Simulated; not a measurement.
# Al3Cl2: one candidate structure, part 2 of 2

Where does Al3Cl2 go from the start given, anti-A-type sesquioxide type (P-3m1, No. 164)?

DFT PBE, scalar-relativistic, plane waves, PAW.

**4. Relaxing cell and atoms**

Input file input.yaml:

```yaml
crystal:
  lattice:
    - [4.451480524, 0.0, 0.0]
    - [-2.225740262, 3.8550952182, 0.0]
    - [0.0, 0.0, 8.7071172763]
  atoms:
    - { symbol: Al, position: [0.0, 0.0, 0.0] }
    - { symbol: Al, position: [0.3333333333, 0.6666666667, 0.4605326995] }
    - { symbol: Al, position: [0.6666666667, 0.3333333333, 0.5394673005] }
    - { symbol: Cl, position: [0.3333333333, 0.6666666667, 0.1913086136] }
    - { symbol: Cl, position: [0.6666666667, 0.3333333333, 0.8086913864] }
basis:
  ecutwfc: 420
kpoints:
  mp_grid: { grid: [12, 12, 6] }
hamiltonian:
  xc: pbe
scf:
  occupations: { method: gaussian, width: 0.1 }
output:
  forces: true
  stress: true
  eigenvalues: true
relax:
  adjacent_minimum: "off"
  f_tol: 0.01
  max_steps: 80
  cell: { stress_tol: 0.05 }
```

On the command line:

```sh
$ dft run input.yaml --threads 1 --pin off --max-ram 2560MiB --backend cpu --events-out ev --progress --plain --runs-dir out
```

Log:

```text
Warning: RAYON_NUM_THREADS=1 ignored (pool sized by the plan → 1); use --threads N
Engine: dft, x86_64-unknown-linux-gnu
Pseudopotentials: kind: paw
Pseudopotential: Al, paw, valence charge 3, recommended cutoff 420 eV (normal), Al.paw
Pseudopotential: Cl, paw, valence charge 7, recommended cutoff 420 eV (normal), Cl.paw
Functional definition: PBE
  parameter kappa = 0.804
  parameter beta = 0.06672455060314922
  exchange = pbe_x(kappa = kappa, mu = beta*pi^2/3)
  correlation = pbe_c(beta = beta)
Crystal: 5 atoms, lattice volume = 149.422 Å³
Basis set: ecut = 420 eV, 2963 PW (Γ), exchange–correlation on 60×60×120 points (8 copies of the dense FFT grid, shifted against one another)
Bands: 17, of which v1, the nominal top of the filled ones, is band 12 counted from 1 (11 counted from 0)
Symmetry: 12 space group operations
Space group: P-3m1 (ITA 164), of the structure as read, at distance tolerance 5.3e-5 Å
k-points: 100 of 864
Non-local potential: Al, projectors of the file, l = 0: 2, l = 1: 2, l = 2: 1
Non-local potential: Cl, projectors of the file, l = 0: 2, l = 1: 2, l = 2: 2
PAW form: soft (Blöchl's): semilocal exchange-correlation on the pseudo side does not see the compensation charge
PAW one-centre angular grid: Al, 110 points (default); XC on 64 Gauss nodes
PAW one-centre angular grid: Cl, 110 points (default); XC on 64 Gauss nodes
Initial density: superposition of atomic densities (neutral atoms: chi_scale 0, normalization atom), corrected by the library's trained network
Initial wavefunctions: pseudopotential atomic-orbital guess
Functional: x = pbe(κ = 0.804, μ = 0.2195149727645171), c = pbe(β = 0.06672455060314922)
SCF iter   1: F=—  HF=-3772.736472 eV  |F-HF|=—  |Δ(HF+E_count)|=         —  Δρ=3.03e-3  dr2=3.20e-2  ethr=1.77e-3  ⟨swp⟩=6.4  Hψ=10264  notcnv=0
preconditioner: auto → Kerker (q_TF=auto, 1.997 Å⁻¹)  [metal: Δε(μ)=0.019 eV  Ē_g=6.723 eV  σ=0.100 eV  W_gap=0.11  n_scr=22 (ndim 8)  ℏωp=13.2 eV  f_vac=0.008  D(μ)=1.71/eV (n_scr^D=2)]
SCF iter   2: F=—  HF=-3772.729547 eV  |F-HF|=—  |Δ(HF+E_count)|=   6.92e-3  Δρ=1.54e-3  dr2=1.05e-2  ethr=1.39e-4  ⟨swp⟩=1.4  Hψ=2776  notcnv=0
SCF iter   3: F=—  HF=-3772.727841 eV  |F-HF|=—  |Δ(HF+E_count)|=   1.71e-3  Δρ=4.86e-4  dr2=1.98e-3  ethr=4.55e-5  ⟨swp⟩=2.1  Hψ=2535  notcnv=0
SCF iter   4: F=—  HF=-3772.727466 eV  |F-HF|=—  |Δ(HF+E_count)|=   3.75e-4  Δρ=1.84e-4  dr2=3.58e-4  ethr=8.61e-6  ⟨swp⟩=2.8  Hψ=2426  notcnv=0
SCF iter   5: F=—  HF=-3772.727417 eV  |F-HF|=—  |Δ(HF+E_count)|=   4.98e-5  Δρ=7.40e-5  dr2=4.38e-5  ethr=1.56e-6  ⟨swp⟩=2.3  Hψ=2132  notcnv=0
SCF iter   6: F=—  HF=-3772.727358 eV  |F-HF|=—  |Δ(HF+E_count)|=   5.90e-5  Δρ=2.63e-5  dr2=3.44e-6  ethr=1.90e-7  ⟨swp⟩=2.1  Hψ=2411  notcnv=0  defer=1
SCF iter   7: F=—  HF=-3772.727360 eV  |F-HF|=—  |Δ(HF+E_count)|=   2.27e-6  Δρ=1.02e-5  dr2=6.16e-7  ethr=1.50e-8  ⟨swp⟩=2.0  Hψ=2488  notcnv=0  defer=2
SCF iter   8: F=-3772.727360 eV  HF=-3772.727360 eV  |F-HF|=4.87e-8  |Δ(HF+E_count)|=   4.83e-7  Δρ=2.87e-6  dr2=2.74e-8  ethr=4.35e-10  ⟨swp⟩=7.9  Hψ=9353  notcnv=0
SCF 1 converged in 8 iterations: F = -3772.727360 eV  dr2 = 2.74e-8
relax step   1: F+E_penalty+E_count = -3772.72736038 eV  Δ(F+E_penalty+E_count) = +0.000e0 eV  max|allowed force component| = 1.015e-2 eV/Å  Δτ_max = 0.0000 Å  P = -0.121 GPa  Ω = 149.422 Å³  (8 SCF iters, dr2 threshold 1.00e-7 eV, accepted)
Crystal: 5 atoms, lattice volume = 148.784 Å³
Initial density: handed on by an earlier stage of this run
Initial wavefunctions: those handed on with the density
iter 1 solved again at ethr=7.84e-7 eV; its pass at ethr=3.10e-3 eV (dr2=1.80e-4 eV) is discarded
SCF iter   1: F=—  HF=-3772.728196 eV  |F-HF|=—  |Δ(HF+E_count)|=         —  Δρ=2.11e-4  dr2=1.45e-4  ethr=7.84e-7  ⟨swp⟩=2.1  Hψ=10890  notcnv=0
preconditioner: auto → Kerker (q_TF=auto, 1.999 Å⁻¹)  [metal: Δε(μ)=0.023 eV  Ē_g=6.680 eV  σ=0.100 eV  W_gap=0.13  n_scr=22 (ndim 8)  ℏωp=13.3 eV  f_vac=0.009  D(μ)=1.71/eV (n_scr^D=2)]
SCF iter   2: F=—  HF=-3772.728169 eV  |F-HF|=—  |Δ(HF+E_count)|=   2.70e-5  Δρ=1.16e-4  dr2=6.20e-5  ethr=6.32e-7  ⟨swp⟩=1.5  Hψ=2030  notcnv=0
SCF iter   3: F=—  HF=-3772.728093 eV  |F-HF|=—  |Δ(HF+E_count)|=   7.59e-5  Δρ=3.88e-5  dr2=1.78e-5  ethr=2.69e-7  ⟨swp⟩=1.8  Hψ=2304  notcnv=0
SCF iter   4: F=—  HF=-3772.728088 eV  |F-HF|=—  |Δ(HF+E_count)|=   4.75e-6  Δρ=2.03e-5  dr2=3.72e-6  ethr=7.73e-8  ⟨swp⟩=2.2  Hψ=2179  notcnv=0
SCF iter   5: F=—  HF=-3772.728087 eV  |F-HF|=—  |Δ(HF+E_count)|=   5.72e-7  Δρ=6.80e-6  dr2=3.73e-7  ethr=1.62e-8  ⟨swp⟩=2.7  Hψ=2481  notcnv=0
SCF iter   6: F=-3772.728088 eV  HF=-3772.728088 eV  |F-HF|=1.53e-8  |Δ(HF+E_count)|=   4.72e-8  Δρ=2.67e-6  dr2=3.25e-8  ethr=3.88e-10  ⟨swp⟩=5.1  Hψ=7285  notcnv=0
SCF 2 converged in 6 iterations: F = -3772.728088 eV  dr2 = 3.25e-8
relax step   2: F+E_penalty+E_count = -3772.72808753 eV  Δ(F+E_penalty+E_count) = -7.272e-4 eV  max|allowed force component| = 2.623e-3 eV/Å  Δτ_max = 0.0029 Å  P = -0.024 GPa  Ω = 148.784 Å³  energy of the carried Pulay correction = +5.408e-5 eV  (6 SCF iters, dr2 threshold 8.93e-8 eV, accepted)
Crystal: 5 atoms, lattice volume = 148.511 Å³
iter 1 solved again at ethr=5.63e-7 eV; its pass at ethr=3.10e-3 eV (dr2=1.29e-4 eV) is discarded
SCF iter   1: F=—  HF=-3772.728346 eV  |F-HF|=—  |Δ(HF+E_count)|=         —  Δρ=1.70e-4  dr2=9.61e-5  ethr=5.63e-7  ⟨swp⟩=3.1  Hψ=11925  notcnv=0
preconditioner: auto → Kerker (q_TF=auto, 1.999 Å⁻¹)  [metal: Δε(μ)=0.023 eV  Ē_g=6.685 eV  σ=0.100 eV  W_gap=0.13  n_scr=22 (ndim 8)  ℏωp=13.3 eV  f_vac=0.009  D(μ)=1.68/eV (n_scr^D=2)]
SCF iter   2: F=—  HF=-3772.728253 eV  |F-HF|=—  |Δ(HF+E_count)|=   9.28e-5  Δρ=1.03e-4  dr2=4.63e-5  ethr=4.18e-7  ⟨swp⟩=1.0  Hψ=1718  notcnv=0
SCF iter   3: F=—  HF=-3772.728242 eV  |F-HF|=—  |Δ(HF+E_count)|=   1.07e-5  Δρ=2.69e-5  dr2=9.18e-6  ethr=2.01e-7  ⟨swp⟩=2.2  Hψ=2205  notcnv=0
SCF iter   4: F=—  HF=-3772.728241 eV  |F-HF|=—  |Δ(HF+E_count)|=   1.54e-6  Δρ=1.38e-5  dr2=2.24e-6  ethr=3.99e-8  ⟨swp⟩=2.1  Hψ=2009  notcnv=0
SCF iter   5: F=—  HF=-3772.728241 eV  |F-HF|=—  |Δ(HF+E_count)|=   2.13e-7  Δρ=4.96e-6  dr2=1.80e-7  ethr=9.75e-9  ⟨swp⟩=2.3  Hψ=2263  notcnv=0
SCF iter   6: F=—  HF=-3772.728241 eV  |F-HF|=—  |Δ(HF+E_count)|=   3.38e-8  Δρ=1.82e-6  dr2=1.10e-8  ethr=7.84e-10  ⟨swp⟩=2.1  Hψ=2503  notcnv=0
SCF iter   7: F=-3772.728241 eV  HF=-3772.728241 eV  |F-HF|=1.40e-9  |Δ(HF+E_count)|=   1.69e-8  Δρ=5.54e-7  dr2=1.54e-9  ethr=3.44e-11  ⟨swp⟩=4.0  Hψ=5388  notcnv=0
SCF 3 converged in 7 iterations: F = -3772.728241 eV  dr2 = 1.54e-9
relax step   3: F+E_penalty+E_count = -3772.72824095 eV  Δ(F+E_penalty+E_count) = -1.534e-4 eV  max|allowed force component| = 1.041e-2 eV/Å  Δτ_max = 0.0044 Å  P = +0.003 GPa  Ω = 148.511 Å³  energy of the carried Pulay correction = +7.730e-5 eV  (7 SCF iters, dr2 threshold 7.91e-9 eV, accepted)
Crystal: 5 atoms, lattice volume = 148.496 Å³
iter 1 solved again at ethr=1.19e-7 eV; its pass at ethr=3.10e-3 eV (dr2=2.74e-5 eV) is discarded
SCF iter   1: F=—  HF=-3772.728339 eV  |F-HF|=—  |Δ(HF+E_count)|=         —  Δρ=1.51e-4  dr2=3.18e-5  ethr=1.19e-7  ⟨swp⟩=2.4  Hψ=10754  notcnv=0
SCF iter   2: F=—  HF=-3772.728277 eV  |F-HF|=—  |Δ(HF+E_count)|=   6.19e-5  Δρ=8.72e-5  dr2=1.35e-5  ethr=1.19e-7  ⟨swp⟩=1.7  Hψ=2257  notcnv=0
SCF iter   3: F=—  HF=-3772.728276 eV  |F-HF|=—  |Δ(HF+E_count)|=   3.13e-7  Δρ=1.32e-5  dr2=2.29e-6  ethr=5.89e-8  ⟨swp⟩=2.0  Hψ=2486  notcnv=0
SCF iter   4: F=—  HF=-3772.728276 eV  |F-HF|=—  |Δ(HF+E_count)|=   2.21e-7  Δρ=7.96e-6  dr2=8.02e-7  ethr=9.97e-9  ⟨swp⟩=1.6  Hψ=1974  notcnv=0
SCF iter   5: F=—  HF=-3772.728276 eV  |F-HF|=—  |Δ(HF+E_count)|=   1.34e-7  Δρ=4.18e-6  dr2=1.06e-7  ethr=3.49e-9  ⟨swp⟩=2.3  Hψ=2233  notcnv=0
SCF iter   6: F=—  HF=-3772.728276 eV  |F-HF|=—  |Δ(HF+E_count)|=   1.27e-8  Δρ=1.14e-6  dr2=7.49e-9  ethr=4.63e-10  ⟨swp⟩=2.4  Hψ=2561  notcnv=0
SCF iter   7: F=-3772.728276 eV  HF=-3772.728276 eV  |F-HF|=3.57e-10  |Δ(HF+E_count)|=   1.14e-9  Δρ=3.05e-7  dr2=2.07e-10  ethr=2.95e-11  ⟨swp⟩=4.0  Hψ=5337  notcnv=0
SCF 4 converged in 7 iterations: F = -3772.728276 eV  dr2 = 2.07e-10
relax step   4: F+E_penalty+E_count = -3772.72827601 eV  Δ(F+E_penalty+E_count) = -3.506e-5 eV  max|allowed force component| = 5.978e-3 eV/Å  Δτ_max = 0.0044 Å  P = +0.022 GPa  Ω = 148.496 Å³  energy of the carried Pulay correction = +7.855e-5 eV  (7 SCF iters, dr2 threshold 6.77e-9 eV, accepted)
Initial wavefunctions: pseudopotential atomic-orbital guess (no wavefunctions were taken with the density)
iter 1 solved again at ethr=1.04e-7 eV; its pass at ethr=3.10e-3 eV (dr2=2.39e-5 eV) is discarded
SCF iter   1: F=—  HF=-3772.728247 eV  |F-HF|=—  |Δ(HF+E_count)|=         —  Δρ=5.92e-6  dr2=2.96e-8  ethr=1.04e-7  ⟨swp⟩=3.1  Hψ=15551  notcnv=0
preconditioner: auto → Kerker (q_TF=auto, 1.999 Å⁻¹)  [metal: Δε(μ)=0.023 eV  Ē_g=6.684 eV  σ=0.100 eV  W_gap=0.13  n_scr=22 (ndim 8)  ℏωp=13.3 eV  f_vac=0.009  D(μ)=1.68/eV (n_scr^D=2)]
SCF iter   2: F=—  HF=-3772.728188 eV  |F-HF|=—  |Δ(HF+E_count)|=   5.89e-5  Δρ=3.10e-6  dr2=4.47e-9  ethr=1.29e-10  ⟨swp⟩=3.1  Hψ=3345  notcnv=0
SCF iter   3: F=—  HF=-3772.728188 eV  |F-HF|=—  |Δ(HF+E_count)|=   7.10e-8  Δρ=2.07e-6  dr2=2.02e-9  ethr=1.94e-11  ⟨swp⟩=1.8  Hψ=2455  notcnv=0
SCF iter   4: F=—  HF=-3772.728188 eV  |F-HF|=—  |Δ(HF+E_count)|=   5.60e-8  Δρ=2.03e-7  dr2=9.25e-11  ethr=8.79e-12  ⟨swp⟩=2.0  Hψ=2649  notcnv=0
SCF iter   5: F=-3772.728188 eV  HF=-3772.728188 eV  |F-HF|=1.18e-11  |Δ(HF+E_count)|=  1.76e-10  Δρ=8.83e-8  dr2=3.35e-11  ethr=1.00e-12  ⟨swp⟩=4.5  Hψ=6116  notcnv=0
SCF 5 converged in 5 iterations: F = -3772.728188 eV  dr2 = 3.35e-11
relax step   5: F+E_penalty+E_count = -3772.72818823 eV  Δ(F+E_penalty+E_count) = +8.778e-5 eV  max|allowed force component| = 5.962e-3 eV/Å  Δτ_max = 0.0000 Å  P = +0.021 GPa  Ω = 148.496 Å³  stress off target by 2.13e-2 GPa  SCF on the basis re-selected at this cell (its energy is not comparable with the rows above)  (5 SCF iters)
basis re-selected at this cell: Δ(F+E_penalty+E_count) = +8.778e-5 eV, ΔP = -0.001 GPa vs the last step (what re-selecting the basis moved, of the pressure what is left beyond the Pulay correction that the steps carried, after the strain that the cell walked since its last selection, with what the two solves' SCF thresholds leave and, on support functions, any second-order correction that the steps lacked; it is no measure of the basis error at this ecutwfc). This SCF's stress stands 2.13e-2 GPa from its target on what of the cell is left free (relax.cell.stress_tol is 5.00e-2 GPa) and its largest allowed force component is 5.96e-3 eV/Å (relax.f_tol is 1.00e-2 eV/Å): within both
SCF converged after 5 iterations
Free energy (F): -3772.728188 eV
Harris-Foulkes:  -3772.728188 eV  (|F-HF|=1.18e-11)
Internal energy: -3772.719770 eV  (E = F + TS)
E sigma→0 (E₀):  -3772.723979 eV
Entropy (-TS):   -0.008419 eV (-1.684 meV/atom)
Fermi energy:    3.134496 eV
--- Per-component energies (eV) ---
  E_band       = -74.902177
  E_kinetic    = 378.524035
  E_local      = -687.228664  (includes V_loc(G=0)·N_el)
  E_nonlocal   = 91.463682
  E_hartree    = 234.266416
  E_xc         = -326.897250
  E_vxc        = -321.848306  (∫ρ·V_xc dr)
  E_paw        = -2720.083802  (= ΣΔE_a)
  E_vpaw       = -4.345965  (= ΣTr[D̂ρ^β])
  E_aug_tail   = 0.000175  (compensation charges beyond the density's cutoff)
  E_ewald      = -742.764363
  E_smearing   = -0.008419  (= −TS)
  E_closure    = 0.000000  (closes the sum)
  Σ components = -3772.728188   (vs F -3772.728188, Δ=0.00e0)
--- Forces (eV/Å), atoms counted from 1 ---
  atom   1  Al     0.00000000     0.00000000     0.00000000
  atom   2  Al     0.00000000     0.00000000    -0.00596221
  atom   3  Al    -0.00000000    -0.00000000     0.00596221
  atom   4  Cl     0.00000000     0.00000000    -0.00296220
  atom   5  Cl    -0.00000000    -0.00000000     0.00296220
  max |Σ_I F_I| component: 9.25e-18 eV/Å
--- Stress (GPa, compression-positive) ---
        0.021275      -0.000000      -0.000000
       -0.000000       0.021275       0.000000
       -0.000000       0.000000       0.019229
  P = ⅓ Tr σ = 0.0206 GPa (0.206 kbar)
--- Band table (eV; the first three rows and the last of 100) ---
  k-point 0: bands = ["-13.4245", "-13.3065", "-4.5576", "-2.6072", "-2.2870", "-1.1708", "-1.1708", "-1.0915", "-1.0915", "0.9165", "3.6804", "4.2723", "4.2723", "5.6289", "5.9648", "5.9648", "6.8110"]
  k-point 1: bands = ["-13.4218", "-13.3094", "-4.5033", "-3.0090", "-1.8436", "-1.1666", "-1.1666", "-1.0958", "-1.0958", "0.7613", "3.8157", "4.2612", "4.2612", "5.4758", "6.0061", "6.0061", "6.7203"]
  k-point 2: bands = ["-13.4161", "-13.3155", "-4.3575", "-3.4458", "-1.3024", "-1.1561", "-1.1561", "-1.1065", "-1.1065", "0.4056", "4.1448", "4.2399", "4.2399", "5.1102", "6.0919", "6.0919", "6.6122"]
  k-point 99: bands = ["-13.2750", "-13.2750", "-3.1608", "-3.1608", "-2.7388", "-1.7708", "-1.6608", "-1.6608", "-0.1145", "-0.1145", "1.3731", "1.7103", "5.2773", "5.2773", "6.0008", "6.6456", "6.6456"]
--- Relaxed structure (4 steps of the walk, 4 accepted, 1 SCFs on fresh bases) ---
  F+E_penalty+E_count = -3772.72818823 eV   max|allowed force component| = 5.962e-3 eV/Å   (the final SCF, on the basis selected at the relaxed cell)
  cell:  # Å, volume = 148.4960 Å³
    - [4.427990400133111, -4.3083307357580016e-33, -5.140664473236176e-19]
    - [-2.2139952000665555, 3.834752174228896, 1.2851661183090615e-19]
    - [-1.0055164389793358e-18, -2.902675933596556e-19, 8.745220577166835]
  atoms:
    - { symbol: Al, position: [-2.9547983045715346e-34, 1.1865034088663153e-35, -9.961525846783817e-21] }
    - { symbol: Al, position: [0.3333333333333334, 0.6666666666666669, 0.4603682327513859] }
    - { symbol: Al, position: [0.6666666666666667, 0.3333333333333334, 0.5396317672486142] }
    - { symbol: Cl, position: [0.3333333333333334, 0.6666666666666669, 0.1923760442881113] }
    - { symbol: Cl, position: [0.6666666666666667, 0.3333333333333334, 0.8076239557118887] }
```

Run time: 1.7 min. Hardware: 1 thread of Intel Xeon Platinum 8259CL at 2.50GHz (Skylake/Cascade Lake), shared host; peak memory 0.58 GiB.

The steps of the relaxation:

| step | E - E(step 1) (eV/cell) | largest force component (eV/Å) | pressure (GPa) | volume (Å³) |
| --- | --- | --- | --- | --- |
| 1 | 0.0000 | 0.0102 | -0.12 | 149.42 |
| 2 | -0.0007 | 0.0026 | -0.02 | 148.78 |
| 3 | -0.0009 | 0.0104 | 0.00 | 148.51 |
| 4 | -0.0009 | 0.0060 | 0.02 | 148.50 |
| 5 | -0.0008 | 0.0060 | 0.02 | 148.50 |

Step 1 is the start. Step 5 repeats the geometry before it on a plane-wave basis chosen anew for that cell, so its energy need not be comparable with the rows above.

|  | before | after | change |
| --- | --- | --- | --- |
| a (Å) | 4.451 | 4.428 | -0.5 % |
| b (Å) | 4.451 | 4.428 | -0.5 % |
| c (Å) | 8.707 | 8.745 | +0.4 % |
| volume (Å³/atom) | 29.88 | 29.70 | -0.6 % |
| shortest distance (Å) | 2.344 | 2.344 | 0.0 % |
| space group (0.01 Å) | P-3m1 | P-3m1 | same |

Forces and stress were held to the start's 12 operations: a distortion of lower symmetry was not tested.

**5. Results**

This closing draws on all 2 parts. Changes of volume or cell count from the first structure of part 1.

Formation energies count from the elements, computed with the same settings in runs not shown here.

```
                          quantity                                                                       value
                              cell  a = 4.428 Å, b = 4.428 Å, c = 8.745 Å, α = 90.00°, β = 90.00°, γ = 120.00°
                       space group                                                             P-3m1 (No. 164)
                            volume                                                               29.70 Å³/atom
                   gap on the mesh                                                                none (metal)
formation energy from the elements                                                              -0.265 eV/atom
```

What this shows: The space group stayed P-3m1, and from the first guess the volume went from 18.95 to 29.70 Å³/atom. With -0.26 eV/atom it lies under the elements, which doesn't yet make it stable against other compounds of them. The final runs have no spin polarisation, so no magnetic state was tried and one may lie lower.
